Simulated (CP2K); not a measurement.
# CH4BFO (SMILES OCBF): PBE/TZV2P-MOLOPT-PBE-GTH (core potential)

Aim: the energy change on altering one bond length of CH4BFO at PBE/TZV2P-MOLOPT-PBE-GTH (core potential), from 2 runs. 

Program for the calculation: CP2K 2026.2.

## 1. The system as given

The species is CH4BFO (8 atoms), meant as a singlet with charge 0. SMILES: `OCBF`. The shape is that of a PBE0-D4/def2-TZVP optimisation. This is one conformer, not always the lowest.

Bond lengths: O1–C2 1.408 Å, C2–B3 1.560 Å, B3–F4 1.317 Å, O1–H5 0.959 Å, C2–H6 1.105 Å, C2–H7 1.105 Å, B3–H8 1.201 Å. Angles: O1–C2–B3 113.4°, C2–B3–F4 121.5°, O1–C2–H6 112.5°, O1–C2–H7 112.5°, B3–C2–H6 106.7°, B3–C2–H7 106.6°, C2–O1–H5 108.9°, C2–B3–H8 120.7°, F4–B3–H8 117.8°, H6–C2–H7 104.5°.

## 2. A single-point energy at PBE/TZV2P-MOLOPT-PBE-GTH (core potential)

File gas.inp:

```
&GLOBAL
 PROJECT gas
 RUN_TYPE ENERGY
 PRINT_LEVEL MEDIUM
&END
&FORCE_EVAL
 METHOD QS
 &DFT
  BASIS_SET_FILE_NAME BASIS_MOLOPT_UZH
  POTENTIAL_FILE_NAME POTENTIAL_UZH
  CHARGE 0
  MULTIPLICITY 1
  &QS
   METHOD GPW
   EPS_DEFAULT 1.0E-10
  &END
  &MGRID
   CUTOFF 400
   REL_CUTOFF 50
   NGRIDS 4
  &END
  &POISSON
   PERIODIC NONE
   POISSON_SOLVER MULTIPOLE
  &END
  &SCF
   SCF_GUESS ATOMIC
   EPS_SCF 1.0E-06
   MAX_SCF 40
   &OT ON
    MINIMIZER DIIS
    PRECONDITIONER FULL_SINGLE_INVERSE
   &END
   &OUTER_SCF
    EPS_SCF 1.0E-06
    MAX_SCF 8
   &END
  &END
  &XC
   &XC_FUNCTIONAL PBE
   &END
  &END
  &PRINT
   &MOMENTS
    PERIODIC F
    REFERENCE COM
    MAX_MOMENT 1
   &END
   &MO_CUBES
    NLUMO 1
    NHOMO -1
    WRITE_CUBE F
   &END
   &HIRSHFELD OFF
   &END
  &END
 &END
 &SUBSYS
  &CELL
   ABC [angstrom] 9.8 10.7 8.7
   PERIODIC NONE
  &END
  &COORD
   SCALED T
   O    0.36515816   0.58338318   0.47764943
   C    0.50377041   0.55183178   0.49554598
   B    0.52935204   0.40818692   0.50584483
   F    0.42817857   0.32737383   0.49793678
   H    0.35713776   0.67262617   0.47213218
   H    0.54919898   0.59360748   0.59983333
   H    0.56767857   0.58685981   0.40016667
   H    0.64286224   0.36768224   0.52133908
  &END
  &KIND O
   BASIS_SET TZV2P-MOLOPT-PBE-GTH-q6
   POTENTIAL GTH-PBE-q6
  &END
  &KIND C
   BASIS_SET TZV2P-MOLOPT-PBE-GTH-q4
   POTENTIAL GTH-PBE-q4
  &END
  &KIND B
   BASIS_SET TZV2P-MOLOPT-PBE-GTH-q3
   POTENTIAL GTH-PBE-q3
  &END
  &KIND F
   BASIS_SET TZV2P-MOLOPT-PBE-GTH-q7
   POTENTIAL GTH-PBE-q7
  &END
  &KIND H
   BASIS_SET TZV2P-MOLOPT-PBE-GTH-q1
   POTENTIAL GTH-PBE-q1
  &END
 &END
&END
```

On the command line:

```console
$ OMP_NUM_THREADS=1 cp2k.psmp -i gas.inp -o gas.out
```

Log:

```text
CP2K| version string:                                       CP2K version 2026.2
[...]
 GLOBAL| Method name                                                        CP2K
[...]
 GLOBAL| Run type                                                         ENERGY
[...]
 DFT| Spin restricted Kohn-Sham (RKS) calculation                            RKS
 DFT| Multiplicity                                                             1
[...]
 DFT| Charge                                                                   0
[...]
 FUNCTIONAL| PBE:
 QS| Method:                                                                 GPW
[...]
 QS| Density cutoff [a.u.]:                                                200.0
[...]
 QS| Relative density cutoff [a.u.]:                                        25.0
[...]
                             - Atoms:                                          8
[...]
                             - Spherical basis functions:                    172
[...]
 Number of electrons:                                                         24
[...]
     1 OT DIIS     0.80E-01    0.9     0.09927596       -49.2356643426 -4.92E+01
[...]
    26 OT DIIS     0.80E-01    0.9     0.00000094       -51.1859769904 -4.18E-10
  *** SCF run converged in    26 steps ***
[...]
  Overlap energy of the core charge distribution:               0.00000308495927
  Self energy of the core charge distribution:               -130.90627856307887
  Core Hamiltonian energy:                                     38.30351021691393
  Hartree energy:                                              53.85195063067126
  Exchange-correlation energy:                                -12.43516235985012
  Total energy:                                               -51.18597699038452
[...]
                     Mulliken Population Analysis
 #  Atom  Element  Kind  Atomic population                           Net charge
       1     O        1          6.439959                             -0.439959
       2     C        2          3.637029                              0.362971
       3     B        3          2.567178                              0.432822
       4     F        4          7.280141                             -0.280141
       5     H        5          0.929392                              0.070608
       6     H        5          1.050753                             -0.050753
       7     H        5          1.050740                             -0.050740
       8     H        5          1.044809                             -0.044809
 # Total charge                             24.000000                 -0.000000
[...]
  Dipole moment [Debye]
    X=  0.1465692E+01 Y=  0.2136673E+01 Z=  0.6551070E-01  Total=      2.5918942
[...]
 HOMO - LUMO gap [eV] :    5.073286
 ENERGY| Total FORCE_EVAL ( QS ) energy [hartree]            -51.185976990384525
[...]
```

It took 26 s on 1 thread of Arm Neoverse V2, shared host; peak memory 0.73 GiB.

## 3. The distorted shape

File job.inp:

```
&global
   project job
   run_type ENERGY
   print_level MEDIUM
&end global

&force_eval
   method QUICKSTEP
   &dft
      basis_set_file_name BASIS_MOLOPT_UZH
      potential_file_name POTENTIAL_UZH
      charge 0
      multiplicity 1
      &qs
         method GPW
         eps_default 1.0E-10
      &end qs
      &mgrid
         cutoff 400
         rel_cutoff 50
         ngrids 4
      &end mgrid
      # cluster boundary conditions
      &poisson
         periodic NONE
         poisson_solver MULTIPOLE
      &end poisson
      &scf
         scf_guess ATOMIC
         eps_scf 1.0E-06
         max_scf 100
         added_mos 5
         &diagonalization
            algorithm STANDARD
         &end diagonalization
         &mixing
            method BROYDEN_MIXING
            alpha 0.3
            nbuffer 8
         &end mixing
      &end scf
      &xc
         &xc_functional PBE
         &end xc_functional
      &end xc
      &print
         &moments
            periodic F
            reference COM
            max_moment 1
         &end moments
         &mo ON
            energies T
            occupation_numbers T
            ndigits 6
            &each
               qs_scf 0
            &end each
            add_last NUMERIC
         &end mo
         &hirshfeld OFF
         &end hirshfeld
      &end print
   &end dft
   &subsys
      &cell
         abc [angstrom] 9.8 11 8.7
         periodic NONE
      &end cell
      &coord
         SCALED T
         O    0.36636112   0.56808909   0.47764943
         C    0.50497337   0.53739818   0.49554598
         B    0.53055500   0.39767091   0.50584483
         F    0.42938153   0.31906182   0.49793678
         H    0.35593480   0.68093818   0.47047724
         H    0.55040194   0.57803455   0.59983333
         H    0.56888153   0.57147091   0.40016667
         H    0.64406520   0.35827091   0.52133908
      &end coord
      &kind O
         basis_set TZV2P-MOLOPT-PBE-GTH-q6
         potential GTH-PBE-q6
      &end kind
      &kind C
         basis_set TZV2P-MOLOPT-PBE-GTH-q4
         potential GTH-PBE-q4
      &end kind
      &kind B
         basis_set TZV2P-MOLOPT-PBE-GTH-q3
         potential GTH-PBE-q3
      &end kind
      &kind F
         basis_set TZV2P-MOLOPT-PBE-GTH-q7
         potential GTH-PBE-q7
      &end kind
      &kind H
         basis_set TZV2P-MOLOPT-PBE-GTH-q1
         potential GTH-PBE-q1
      &end kind
   &end subsys
&end force_eval
```

On the command line:

```console
$ OMP_NUM_THREADS=1 cp2k.psmp -i job.inp -o job.out
```

Log, shortened:

```text
CP2K| version string:                                       CP2K version 2026.2
[...]
 GLOBAL| Method name                                                        CP2K
[...]
 GLOBAL| Run type                                                         ENERGY
[...]
 DFT| Spin restricted Kohn-Sham (RKS) calculation                            RKS
 DFT| Multiplicity                                                             1
[...]
 DFT| Charge                                                                   0
[...]
 FUNCTIONAL| PBE:
 QS| Method:                                                                 GPW
[...]
 QS| Density cutoff [a.u.]:                                                200.0
[...]
 QS| Relative density cutoff [a.u.]:                                        25.0
[...]
                             - Atoms:                                          8
[...]
                             - Spherical basis functions:                    172
[...]
 Number of electrons:                                                         24
[...]
     1 NoMix/Diag. 0.30E+00    0.9     1.17684785       -50.8020181107 -5.08E+01
[...]
    25 Broy./Diag. 0.30E+00    1.2     0.00000033       -51.1491426180  4.94E-07
  *** SCF run converged in    25 steps ***
[...]
  Overlap energy of the core charge distribution:               0.00000305226817
  Self energy of the core charge distribution:               -130.90627856307887
  Core Hamiltonian energy:                                     37.98637483464691
  Hartree energy:                                              54.10160397017680
  Exchange-correlation energy:                                -12.33084591205019
  Total energy:                                               -51.14914261803718
[...]
                     Mulliken Population Analysis
 #  Atom  Element  Kind  Atomic population                           Net charge
       1     O        1          6.593796                             -0.593796
       2     C        2          3.604693                              0.395307
       3     B        3          2.574520                              0.425480
       4     F        4          7.280474                             -0.280474
[...]
  Dipole moment [Debye]
    X=  0.1497770E+01 Y=  0.2175552E+01 Z=  0.6737825E-01  Total=      2.6421357
 ENERGY| Total FORCE_EVAL ( QS ) energy [hartree]            -51.149142618037182
[...]
```

It took 30 s on 1 thread of Arm Neoverse V2, shared host; peak memory 1.3 GiB.

## 4. Summary of results

At PBE/TZV2P-MOLOPT-PBE-GTH (core potential):

```
                                                         quantity         value
                                        first shape: total energy  -51.18598 Eh
                                       first shape: dipole moment        2.59 D
                                         first shape: HOMO energy      -6.54 eV
                                         first shape: LUMO energy      -1.47 eV
                                       first shape: HOMO–LUMO gap       5.07 eV
                                    distorted shape: total energy  -51.14914 Eh
                                   distorted shape: dipole moment        2.64 D
                                     distorted shape: HOMO energy      -6.34 eV
                                     distorted shape: LUMO energy      -1.62 eV
                                   distorted shape: HOMO–LUMO gap       4.72 eV
energy change with the O1–H5 bond stretched from 0.959 to 1.247 Å      1.002 eV
```

**Reading.** With the O1–H5 bond stretched from 0.959 to 1.247 Å the energy rises by 1.00 eV (97 kJ/mol). The first shape isn't relaxed at this level, so the change isn't measured from a minimum.
